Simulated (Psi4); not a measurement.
# CH3Cl2Si (SMILES [CH2][SiH](Cl)Cl): UDSD-PBEP86/6-31G(d) (density fitting for correlation, spherical functions)

Aim: the vertical ionisation energy of CH3Cl2Si at UDSD-PBEP86/6-31G* (density fitting for correlation, spherical functions), from 2 runs. 

Program for the calculation: Psi4 1.11.

5 further runs of the same task are left out: 2 that didn't finish, 3 set aside as unsound or not needed.

### 1 The structure to begin with

CH3Cl2Si has 7 atoms, charge 0, and is taken as a doublet. As SMILES, `[CH2][SiH](Cl)Cl`. The coordinates come from a PBE0-D4/def2-TZVP relaxation. This is one conformer, not always the lowest.

Bond lengths: C1–Si2 1.823 Å, Si2–Cl3 2.049 Å, Si2–Cl4 2.049 Å, C1–H5 1.085 Å, C1–H6 1.085 Å, Si2–H7 1.475 Å. Angles: C1–Si2–Cl3 110.0°, C1–Si2–Cl4 110.0°, Cl3–Si2–Cl4 107.9°, C1–Si2–H7 112.5°, Cl3–Si2–H7 108.1°, Cl4–Si2–H7 108.2°, Si2–C1–H5 122.1°, Si2–C1–H6 122.1°, H5–C1–H6 115.8°.

### 2 A single-point energy at UDSD-PBEP86/6-31G(d) (density fitting for correlation, spherical functions)

The input, input.dat:

```
memory 2.2 GB

molecule {
  0 2
  C     -0.692700     0.892600     0.197500
  Si     0.466300    -0.499500    -0.003900
  Cl     1.593800    -0.235400    -1.694300
  Cl    -0.574000    -2.252500    -0.209200
  H     -1.447700     1.127200    -0.545500
  H     -0.668800     1.540600     1.067500
  H      1.384500    -0.641000     1.142000
  symmetry c1
  no_reorient
  no_com
}

set basis 6-31G*
set reference uks
set puream true
set e_convergence 1e-09
set d_convergence 1e-08
set scf_type pk
set dft_radial_points 99
set dft_spherical_points 590
set num_frozen_docc 16
set maxiter 100

energy_value, wavefunction = energy("dsd-pbep86", return_wfn=True)
print_variables()
```

The run is started by

```
$ psi4 -i input.dat -o output.dat -n 1
```

output.dat:

```text
[...]
  Running in c1 symmetry.
[...]
  Nuclear repulsion =  261.789143782980091
[...]
  Multiplicity = 2
[...]
  Nalpha       = 29
  Nbeta        = 28
[...]
    Number of basis functions: 74
[...]
   @UKS iter   1: -1248.42130501508086   -4.01368e-01   3.61988e-03 DIIS/ADIIS
[...]
   @UKS iter  13: -1248.47251455944911   -2.27374e-13   2.72782e-09 DIIS
[...]
   @S^2 Observed:                7.568727887E-01
[...]
    Orbital Energies [Eh]
    ---------------------
    Alpha Occupied:
       1A   -103.665307     2A   -103.665221     3A    -67.919244
       4A    -10.896142     5A    -10.181689     6A    -10.181600
       7A     -7.747076     8A     -7.747002     9A     -7.743195
      10A     -7.743106    11A     -7.742965    12A     -7.742875
      13A     -5.912627    14A     -4.103856    15A     -4.102460
      16A     -4.100450    17A     -1.038287    18A     -1.007671
      19A     -0.893091    20A     -0.658181    21A     -0.570759
      22A     -0.517549    23A     -0.513387    24A     -0.503210
      25A     -0.439828    26A     -0.437186    27A     -0.419966
      28A     -0.415680    29A     -0.366932
    Alpha Virtual:
[...]
  @UKS Final Energy: -1248.47251455944911
   => Energetics <=
    Nuclear Repulsion Energy =            261.7891437829800907
    One-Electron Energy =               -2246.1761528424863172
    Two-Electron Energy =                 759.7494350731462873
    DFT Exchange-Correlation Energy =     -23.8349405730892094
    Empirical Dispersion Energy =           0.0000000000000000
    VV10 Nonlocal Energy =                  0.0000000000000000
    Total Energy =                      -1248.4725145594491096
[...]
 Multipole Moments:
 ------------------------------------------------------------------------------------
     Multipole            Electronic (a.u.)      Nuclear  (a.u.)        Total (a.u.)
 ------------------------------------------------------------------------------------
 L = 1.  Multiply by 2.5417464519 to convert [e a0] to [Debye]
 Dipole X            :        -36.1408364           35.8605768           -0.2802596
 Dipole Y            :         79.9511777          -79.1887843            0.7623934
 Dipole Z            :         56.4960084          -55.8699419            0.6260665
 Magnitude           :                                                    1.0255478
[...]
```

It took 32 s on 1 thread of Intel Xeon Platinum 8259CL at 2.50GHz (Skylake/Cascade Lake), shared host; peak memory 0.93 GiB.

### 3 The singlet cation at the same level

The input, ch3cl2si.xyz:

```xyz
7
CH3Cl2Si
C     -0.692700     0.892600     0.197500
Si     0.466300    -0.499500    -0.003900
Cl     1.593800    -0.235400    -1.694300
Cl    -0.574000    -2.252500    -0.209200
H     -1.447700     1.127200    -0.545500
H     -0.668800     1.540600     1.067500
H      1.384500    -0.641000     1.142000
```

The input, run.py:

```python
import psi4

psi4.set_memory(2200000000)
psi4.set_num_threads(1)
psi4.core.set_output_file('ch3cl2si.out', False)

with open('ch3cl2si.xyz') as f:
    atoms = ''.join(f.readlines()[2:])
geom = psi4.geometry('1 1\n' + atoms + 'symmetry c1\nno_reorient\nno_com')

psi4.set_options({
    'basis': '6-31G*',
    'reference': 'rks',
    'puream': True,
    'e_convergence': 1e-09,
    'd_convergence': 1e-08,
    'scf_type': 'pk',
    'dft_radial_points': 99,
    'dft_spherical_points': 590,
    'num_frozen_docc': 16,
})

energy_value, wavefunction = psi4.energy('dsd-pbep86', return_wfn=True)
print('E =', round(energy_value, 9))
```

The run is started by

```
$ python run.py
```

ch3cl2si.out:

```text
[...]
  Running in c1 symmetry.
[...]
  Nuclear repulsion =  261.789143782980091
[...]
  Multiplicity = 1
[...]
  Nalpha       = 28
  Nbeta        = 28
[...]
    Number of basis functions: 74
[...]
   @RKS iter   1: -1248.06445939262312   -4.45223e-02   3.13114e-03 ADIIS/DIIS
[...]
   @RKS iter  12: -1248.10849847222357   -1.13687e-11   9.39252e-09 DIIS
[...]
    Orbital Energies [Eh]
    ---------------------
    Doubly Occupied:
       1A   -103.859904     2A   -103.859270     3A    -68.132008
       4A    -11.270531     5A    -10.374739     6A    -10.374136
       7A     -7.940179     8A     -7.939567     9A     -7.935992
      10A     -7.935416    11A     -7.935392    12A     -7.934824
      13A     -6.127691    14A     -4.318025    15A     -4.317962
      16A     -4.315588    17A     -1.231860    18A     -1.193459
      19A     -1.170613    20A     -0.896539    21A     -0.878309
      22A     -0.758306    23A     -0.698116    24A     -0.697274
      25A     -0.625041    26A     -0.615503    27A     -0.604624
      28A     -0.599486
[...]
  @RKS Final Energy: -1248.10849847222357
   => Energetics <=
    Nuclear Repulsion Energy =            261.7891437829800907
    One-Electron Energy =               -2233.8763325596423783
    Two-Electron Energy =                 747.7107554241769094
    DFT Exchange-Correlation Energy =     -23.7320651197381629
    Empirical Dispersion Energy =           0.0000000000000000
    VV10 Nonlocal Energy =                  0.0000000000000000
    Total Energy =                      -1248.1084984722235731
[...]
 Multipole Moments:
 ------------------------------------------------------------------------------------
     Multipole            Electronic (a.u.)      Nuclear  (a.u.)        Total (a.u.)
 ------------------------------------------------------------------------------------
 L = 1.  Multiply by 2.5417464519 to convert [e a0] to [Debye]
 Dipole X            :        -36.7089222           35.8605768           -0.8483455
 Dipole Y            :         80.4805418          -79.1887843            1.2917575
 Dipole Z            :         56.3657600          -55.8699419            0.4958182
 Magnitude           :                                                    1.6230105
[...]
```

Standard output:

```text
E = -1248.33612976
```

Run time: 21 s. Hardware: 1 thread of Intel Xeon Platinum 8259CL at 2.50GHz (Skylake/Cascade Lake), shared host; peak memory 0.93 GiB.

### 4 Results

Level: UDSD-PBEP86/6-31G* (density fitting for correlation, spherical functions), 16 core orbitals frozen.

```
                                                                  quantity           value
                                            doublet CH3Cl2Si: total energy  -1248.70132 Eh
doublet CH3Cl2Si: HOMO energy (SCF part's orbitals) (highest over α and β)        -9.98 eV
 doublet CH3Cl2Si: LUMO energy (SCF part's orbitals) (lowest over α and β)        -0.20 eV
                                                    doublet CH3Cl2Si: ⟨S²⟩           0.757
                                              singlet cation: total energy  -1248.33613 Eh
                         singlet cation: HOMO energy (SCF part's orbitals)       -16.31 eV
                         singlet cation: LUMO energy (SCF part's orbitals)        -9.69 eV
                       singlet cation: HOMO–LUMO gap (SCF part's orbitals)         6.62 eV
                        vertical ionisation energy (to the singlet cation)        9.937 eV
```

**Reading.** Removing an electron at fixed nuclei costs 9.94 eV (229 kcal/mol). Only the singlet of the ionised species was computed; a triplet could lie lower.
